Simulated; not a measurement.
# SbPd: from a guess to a relaxed structure, part 3 of 3

Where does this trial cell of SbPd go when cell and atoms are let free?

DFT PBE, scalar-relativistic, plane waves, PAW.

## 4. Another rough relaxation

The end of the coarse run is the new start.

File input.yaml:

```yaml
crystal:
  lattice:
    - [3.730413701, 0.0, 0.0]
    - [0.0, 3.730413701, 0.0]
    - [0.0, 0.0, 23.8]
  atoms:
    - { symbol: Sb, position: [0.0, 0.0, 0.2941176471] }
    - { symbol: Pd, position: [0.5, 0.5, 0.2941176471] }
  periodic: [true, true, false]
basis:
  ecutwfc: 420
kpoints:
  mp_grid: { grid: [6, 6, 1] }
hamiltonian:
  xc: pbe
scf:
  occupations: { method: gaussian, width: 0.1 }
  lower_state_search: "off"
output:
  forces: true
  stress: true
  eigenvalues: true
relax:
  adjacent_minimum: "off"
  f_tol: 0.04
  max_steps: 70
  cell: { stress_2d_tol: 0.16 }
```

Command:

```sh
$ dft run input.yaml --threads 1 --pin off --max-ram 2048MiB --backend cpu --events-out ev --progress --plain --runs-dir out
```

The program printed, cut to the lines that bear on the results:

```text
[...]
relax step   3: F+E_penalty+E_count = -13456.61111388 eV  Δ(F+E_penalty+E_count) = -9.003e-5 eV  max|allowed force component| = 3.631e-26 eV/Å  Δτ_max = 0.0000 Å  P = +0.001 N/m  Ω = 333.161 Å³  fix = [c, alpha, beta]  reactions: c +0.000 N/m  stress off target by 8.63e-4 N/m on what of [...]
SCF converged after 7 iterations
[...]
--- Relaxed structure (2 steps of the walk, 2 accepted, 1 SCFs on fresh bases) ---
  F+E_penalty+E_count = -13456.61111388 eV   max|allowed force component| = 3.631e-26 eV/Å   (the final SCF, on the basis selected at the relaxed cell)
  cell:  # Å, volume = 333.1609 Å³
    - [3.741437657211865, 0.0, 0.0]
    - [0.0, 3.741437657211865, 0.0]
    - [0.0, 0.0, 23.8]
  atoms:
    - { symbol: Sb, position: [0.0, 0.0, 0.2941176471] }
    - { symbol: Pd, position: [0.49999999999999994, 0.49999999999999994, 0.2941176471] }
```

Run time: 20 s. Hardware: 1 thread of Arm Neoverse V1, shared host; peak memory 0.49 GiB.

## 5. Final relaxation

The end of the coarse run is the new start.

File input.yaml:

```yaml
crystal:
  lattice:
    - [3.7414376572, 0.0, 0.0]
    - [0.0, 3.7414376572, 0.0]
    - [0.0, 0.0, 23.8]
  atoms:
    - { symbol: Sb, position: [0.0, 0.0, 0.2941176471] }
    - { symbol: Pd, position: [0.5, 0.5, 0.2941176471] }
  periodic: [true, true, false]
basis:
  ecutwfc: 420
kpoints:
  mp_grid: { grid: [14, 14, 1] }
hamiltonian:
  xc: pbe
scf:
  occupations: { method: gaussian, width: 0.1 }
output:
  forces: true
  stress: true
  eigenvalues: true
relax:
  adjacent_minimum: "off"
  f_tol: 0.01
  max_steps: 80
  cell: { stress_2d_tol: 0.02 }
```

Command:

```sh
$ dft run input.yaml --threads 1 --pin off --max-ram 2048MiB --backend cpu --events-out ev --progress --plain --runs-dir out
```

The program printed, cut to the lines that bear on the results:

```text
Warning: RAYON_NUM_THREADS=1 ignored (pool sized by the plan → 1); use --threads N
[...]
[... 4 set-up lines as earlier in the session ...]
[...]
Crystal: 2 atoms, lattice volume = 333.161 Å³
[...]
--- Relaxed structure (2 steps of the walk, 2 accepted, 1 SCFs on fresh bases) ---
  F+E_penalty+E_count = -13456.68402577 eV   max|allowed force component| = 2.879e-29 eV/Å   (the final SCF, on the basis selected at the relaxed cell)
  cell:  # Å, volume = 332.1802 Å³
    - [3.7359268389863156, 0.0, 0.0]
    - [0.0, 3.7359268389863156, 0.0]
    - [0.0, 0.0, 23.8]
  atoms:
    - { symbol: Sb, position: [-5.026920487893944e-38, -5.026920487893944e-38, 0.29411764710000005] }
    - { symbol: Pd, position: [0.5, 0.5, 0.29411764710000005] }
```

It took 59 s on 1 thread of Arm Neoverse V1, shared host; peak memory 0.6 GiB.

Relaxation path:

```tsv
step	energy from step 1 (eV/cell)	largest force component (eV/Å)	area (Å²)
1	0.0000	0.0000	13.998
2	-0.0002	0.0000	13.957
3	-0.0002	0.0000	13.957
```

Step 1 is the start. The plane-wave basis is chosen anew at step 3, where the geometry repeats and the energy can jump.

```tsv
	before	after
a (Å)	3.741	3.736
b (Å)	3.741	3.736
γ (°)	90.0	90.0
area (Å²/atom)	7.00	6.98
thickness between outermost nuclei (Å)	0.00	0.00
shortest distance (Å)	2.646	2.642
layer group	p4/mmm (No. 61)	p4/mmm (No. 61)
```

## 6. What came out

The summary covers parts 1 to 3. Changes of volume or cell count from the first structure of part 1.

| quantity | value |
| --- | --- |
| symmetry at the end (tolerance 0.05 Å) | layer group p4/mmm (No. 61) |
| relaxed cell | a = 3.736 Å, b = 3.736 Å, γ = 90.0° |
| area | 6.98 Å²/atom |
| thickness between outermost nuclei | 0.00 Å |
| energy over the elements | +0.33 eV/atom |
| gap on the mesh | none (metal) |

What this shows: The layer group p4/mmm (No. 61) is kept, and the area per atom shrinks by 28.5 % from the first guess. The formation energy is positive, so the separate elements lie lower. No finished test with a distortion of lower symmetry is shown, so the end may be a saddle point. Spin-orbit coupling is left out for Sb. The last relaxation has no spin, and with this many d or unpaired electrons a magnetic state may lie lower.
